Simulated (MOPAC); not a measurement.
# MNDO run of C2H9InS (SMILES [CH3][InH-]([CH3])[SH2+])

Aim: the adiabatic ionisation energy of C2H9InS at MNDO, from 2 runs. 

The calculation is run with MOPAC 23.2.5.

11 further runs of the same task are left out: 1 that didn't finish, 10 set aside as unsound or not needed.

## 1. The molecule

C2H9InS: 13 atoms, total charge 0, spin state singlet. As SMILES, `[CH3][InH-]([CH3])[SH2+]`. All atoms were displaced at random from a relaxed shape. The run starts from this shape.

Bond lengths: C1–In2 2.153 Å, In2–C3 2.173 Å, In2–S4 2.879 Å, C1–H5 1.108 Å, C1–H6 1.127 Å, C1–H7 1.085 Å, In2–H8 1.729 Å, C3–H9 1.076 Å, C3–H10 1.112 Å, C3–H11 1.089 Å, S4–H12 1.359 Å, S4–H13 1.348 Å. Some angles: C1–In2–C3 119.4°, C1–In2–S4 94.5°, C3–In2–S4 95.8°, C1–In2–H8 119.4°, C3–In2–H8 119.3°, S4–In2–H8 93.3°, In2–C1–H5 111.5°, In2–C1–H6 111.3°, In2–C1–H7 112.1°, In2–C3–H9 111.4°.

## 2. A structure relaxation at MNDO

job.mop reads:

```
GRADIENTS CYCLES=300 GNORM=0.01 DISP BONDS MNDO THREADS=1 AUX(PRECISION=6)
MNDO optimise
[CH3][InH-]([CH3])[SH2+]
C     -0.664691 1     1.724873 1    -0.467201 1
In    -0.392223 1    -0.401223 1    -0.667689 1
C      1.618361 1    -1.210289 1    -0.828355 1
S     -0.699100 1    -0.934248 1     2.144599 1
H     -0.629522 1     2.233421 1    -1.451075 1
H      0.159969 1     2.187207 1     0.146540 1
H     -1.618999 1     1.973704 1    -0.013930 1
H     -1.740730 1    -1.391299 1    -1.105106 1
H      1.965534 1    -1.200309 1    -1.846819 1
H      2.340291 1    -0.636161 1    -0.207780 1
H      1.661637 1    -2.240857 1    -0.479253 1
H     -0.090050 1     0.204121 1     2.568374 1
H     -1.924919 1    -0.378752 1     2.217848 1
```

The run is started by

```
$ mopac job.mop
```

job.out:

```text
MOPAC v23.2.5
MNDO CALCULATION RESULTS
[...]
 *  GNORM      - EXIT WHEN GRADIENT NORM DROPS BELOW 0.010
[...]
           Empirical Formula: C2 H9 In S  =    13 atoms
      MOLECULAR POINT GROUP   :   C1
[...]
 CYCLE:     1 TIME:   0.004 TIME LEFT:  2.00D  GRAD.:   106.429 HEAT:  17.98300
[...]
 CYCLE:    83 TIME:   0.000 TIME LEFT:  2.00D  GRAD.:     0.033 HEAT:  9.264771
[...]
     SCF FIELD WAS ACHIEVED
[...]
                              SUM =          9.26477 KCAL/MOL = FINAL HEAT OF FORMATION
          TOTAL ENERGY            =       -666.88011 EV
          ELECTRONIC ENERGY       =      -2087.60506 EV
          CORE-CORE REPULSION     =       1420.72494 EV
          COSMO AREA              =        145.77 SQUARE ANGSTROMS
          COSMO VOLUME            =        139.02 CUBIC ANGSTROMS
          GRADIENT NORM           =          0.03301          =       0.00915 PER ATOM
          IONIZATION POTENTIAL    =          9.745636 EV
          HOMO LUMO ENERGIES (EV) =         -9.746  0.257
          NO. OF FILLED LEVELS    =         13
          MOLECULAR WEIGHT        =        179.9731         POINT GROUP:  C1
[...]
              NET ATOMIC CHARGES AND DIPOLE CONTRIBUTIONS
  ATOM NO.   TYPE          CHARGE      No. of ELECS.   s-Pop       p-Pop
    1          C          -0.120249        4.1202     1.24469     2.87556
    2         In           0.289509        2.7105     1.23336     1.47713
    3          C          -0.100542        4.1005     1.24106     2.85948
    4          S           0.216600        5.7834     1.79612     3.98728
    5          H          -0.010200        1.0102     1.01020
    6          H          -0.028765        1.0288     1.02876
    7          H          -0.030344        1.0303     1.03034
    8          H          -0.165637        1.1656     1.16564
    9          H          -0.014836        1.0148     1.01484
   10          H          -0.027346        1.0273     1.02735
   11          H          -0.020231        1.0202     1.02023
   12          H           0.005062        0.9949     0.99494
[...]
 DIPOLE           X         Y         Z       TOTAL
 POINT-CHG.    -0.803    -1.246     3.228     3.552
 HYBRID        -0.292     1.763     0.629     1.894
 SUM           -1.095     0.518     3.857     4.042
[...]
 * JOB ENDED NORMALLY *
[...]
```

Run time: 0.14 s. Hardware: 1 thread of Intel Xeon 6975P-C (Granite Rapids), shared host.

Steps, from the record of the run:

```tsv
step	energy from the first frame kept (eV)	largest force (eV/Å)
0	0.0000	2.5857
4	-0.2828	1.9901
8	-0.3629	0.2963
12	-0.3717	0.1316
16	-0.3755	0.0420
20	-0.3768	0.0441
24	-0.3776	0.0164
28	-0.3778	0.0134
32	-0.3779	0.0072
36	-0.3780	0.0074
40	-0.3780	0.0030
44	-0.3780	0.0021
48	-0.3780	0.0030
52	-0.3780	0.0063
56	-0.3780	0.0053
60	-0.3780	0.0033
64	-0.3780	0.0032
68	-0.3781	0.0056
72	-0.3781	0.0014
76	-0.3781	0.0009
80	-0.3781	0.0060
82	-0.3781	0.0009
```

After the run. Bond lengths: C1–In2 2.162 Å, In2–C3 2.160 Å, In2–S4 2.629 Å, C1–H5 1.106 Å, C1–H6 1.105 Å, C1–H7 1.106 Å, In2–H8 1.606 Å, C3–H9 1.106 Å, C3–H10 1.105 Å, C3–H11 1.105 Å, S4–H12 1.303 Å, S4–H13 1.303 Å. Some angles: C1–In2–C3 116.8°, C1–In2–S4 98.0°, C3–In2–S4 99.4°, C1–In2–H8 118.3°, C3–In2–H8 119.9°, S4–In2–H8 95.0°, In2–C1–H5 109.4°, In2–C1–H6 111.9°, In2–C1–H7 111.8°, In2–C3–H9 109.6°.

## 3. The doublet cation: a structure relaxation at MNDO

run.mop reads:

```
GNORM=0.05 CYCLES=300 DISP CHARGE=1 MNDO AUX(PRECISION=6) THREADS=1


C     -0.633291 1     1.725964 1    -0.501176 1
In    -0.403245 1    -0.423202 1    -0.562662 1
C      1.601025 1    -1.182481 1    -0.829318 1
S     -0.701996 1    -0.898484 1     2.005782 1
H     -0.558618 1     2.132228 1    -1.526781 1
H      0.149350 1     2.207900 1     0.113017 1
H     -1.615522 1     2.022660 1    -0.089640 1
H     -1.662928 1    -1.311214 1    -1.015654 1
H      1.908983 1    -1.053369 1    -1.883555 1
H      2.328507 1    -0.645775 1    -0.193419 1
H      1.662955 1    -2.257968 1    -0.584455 1
H     -0.077955 1     0.092485 1     2.577500 1
H     -1.926136 1    -0.502750 1     2.214322 1
```

The run is started by

```
$ mopac run.mop
```

run.out:

```text
MOPAC v23.2.5
MNDO CALCULATION RESULTS
[...]
 *  GNORM      - EXIT WHEN GRADIENT NORM DROPS BELOW 0.050
[...]
           Empirical Formula: C2 H9 In S  =    13 atoms
      MOLECULAR POINT GROUP   :   C1
[...]
 CYCLE:     1 TIME:   0.008 TIME LEFT:  2.00D  GRAD.:   133.045 HEAT:  224.2611
[...]
 CYCLE:    61 TIME:   0.000 TIME LEFT:  2.00D  GRAD.:     0.045 HEAT:  201.5028
[...]
     SCF FIELD WAS ACHIEVED
[...]
                              SUM =        201.50284 KCAL/MOL = FINAL HEAT OF FORMATION
          TOTAL ENERGY            =       -658.54388 EV
          ELECTRONIC ENERGY       =      -2055.05455 EV
          CORE-CORE REPULSION     =       1396.51067 EV
          COSMO AREA              =        150.26 SQUARE ANGSTROMS
          COSMO VOLUME            =        145.45 CUBIC ANGSTROMS
          GRADIENT NORM           =          0.04490          =       0.01245 PER ATOM
          IONIZATION POTENTIAL    =         14.918196 EV
          ALPHA SOMO LUMO (EV)    =        -14.918 -5.228
          BETA  SOMO LUMO (EV)    =        -15.066 -6.475
          NO. OF ALPHA ELECTRONS  =         13
          NO. OF BETA  ELECTRONS  =         12
          MOLECULAR WEIGHT        =        179.9731         POINT GROUP:  C1
[...]
              NET ATOMIC CHARGES AND DIPOLE CONTRIBUTIONS
  ATOM NO.   TYPE          CHARGE      No. of ELECS.   s-Pop       p-Pop
    1          C          -0.016750        4.0167     1.29220     2.72455
    2         In           0.477335        2.5227     1.34129     1.18137
    3          C          -0.024131        4.0241     1.23849     2.78564
    4          S           0.211665        5.7883     1.76771     4.02062
    5          H           0.074168        0.9258     0.92583
    6          H           0.055570        0.9444     0.94443
    7          H           0.057206        0.9428     0.94279
    8          H          -0.036751        1.0368     1.03675
    9          H           0.033200        0.9668     0.96680
   10          H           0.017330        0.9827     0.98267
   11          H           0.035278        0.9647     0.96472
   12          H           0.055155        0.9448     0.94484
[...]
 DIPOLE           X         Y         Z       TOTAL
 POINT-CHG.    -0.159     1.221     1.789     2.171
 HYBRID        -0.708     1.935     1.006     2.293
 SUM           -0.867     3.155     2.795     4.303
[...]
                    (S**2)  =    0.758999
[...]
 * JOB ENDED NORMALLY *
[...]
```

Wall time 0.14 s (1 thread of Intel Xeon 6975P-C (Granite Rapids), shared host).

Step by step:

```tsv
step	energy from the first frame kept (eV)	largest force (eV/Å)
0	0.0000	3.6564
3	-0.5696	1.2795
6	-0.6998	1.8766
9	-0.8023	0.8349
12	-0.8685	0.4193
15	-0.9512	0.1989
18	-0.9659	0.0859
21	-0.9701	0.0897
24	-0.9743	0.1556
27	-0.9799	0.0762
30	-0.9830	0.0609
33	-0.9847	0.0454
36	-0.9859	0.0343
39	-0.9867	0.0280
42	-0.9868	0.0086
45	-0.9868	0.0069
48	-0.9868	0.0083
51	-0.9869	0.0173
54	-0.9869	0.0021
57	-0.9869	0.0028
60	-0.9869	0.0010
```

After the run. Bond lengths: C1–In2 2.552 Å, In2–C3 2.186 Å, In2–S4 2.566 Å, C1–H5 1.090 Å, C1–H6 1.089 Å, C1–H7 1.089 Å, In2–H8 1.611 Å, C3–H9 1.102 Å, C3–H10 1.101 Å, C3–H11 1.103 Å, S4–H12 1.305 Å, S4–H13 1.306 Å. Some angles: C1–In2–C3 99.5°, C1–In2–S4 103.2°, C3–In2–S4 104.0°, C1–In2–H8 95.3°, C3–In2–H8 147.2°, S4–In2–H8 100.9°, In2–C1–H5 96.0°, In2–C1–H6 99.7°, In2–C1–H7 98.3°, In2–C3–H9 108.7°.

## 4. Outcome

At MNDO:

| quantity | value |
| --- | --- |
| run 1, MNDO: total energy at the end | -24.50739 Eh |
| run 1, MNDO: dipole moment | 4.04 D |
| run 1, MNDO: HOMO energy | -9.75 eV |
| run 1, MNDO: LUMO energy | 0.26 eV |
| run 1, MNDO: HOMO–LUMO gap | 10.00 eV |
| run 1, MNDO: heat of formation | 9.3 kcal/mol |
| doublet cation: total energy at the end | -24.20104 Eh |
| doublet cation: HOMO energy (over α and β) | -14.92 eV |
| doublet cation: LUMO energy (over α and β) | -6.47 eV |
| doublet cation: heat of formation | 201.5 kcal/mol |
| doublet cation: ⟨S²⟩ | 0.759 |
| adiabatic ionisation energy (to the doublet cation, no zero-point term) | 8.336 eV |

What this shows: The adiabatic ionisation energy (to the doublet cation, no zero-point term) is 8.34 eV (192 kcal/mol). The optimisation (run 1, MNDO) took 82 steps and changed the energy by -0.378 eV. The optimisation (doublet cation) took 60 steps and changed the energy by -0.987 eV.
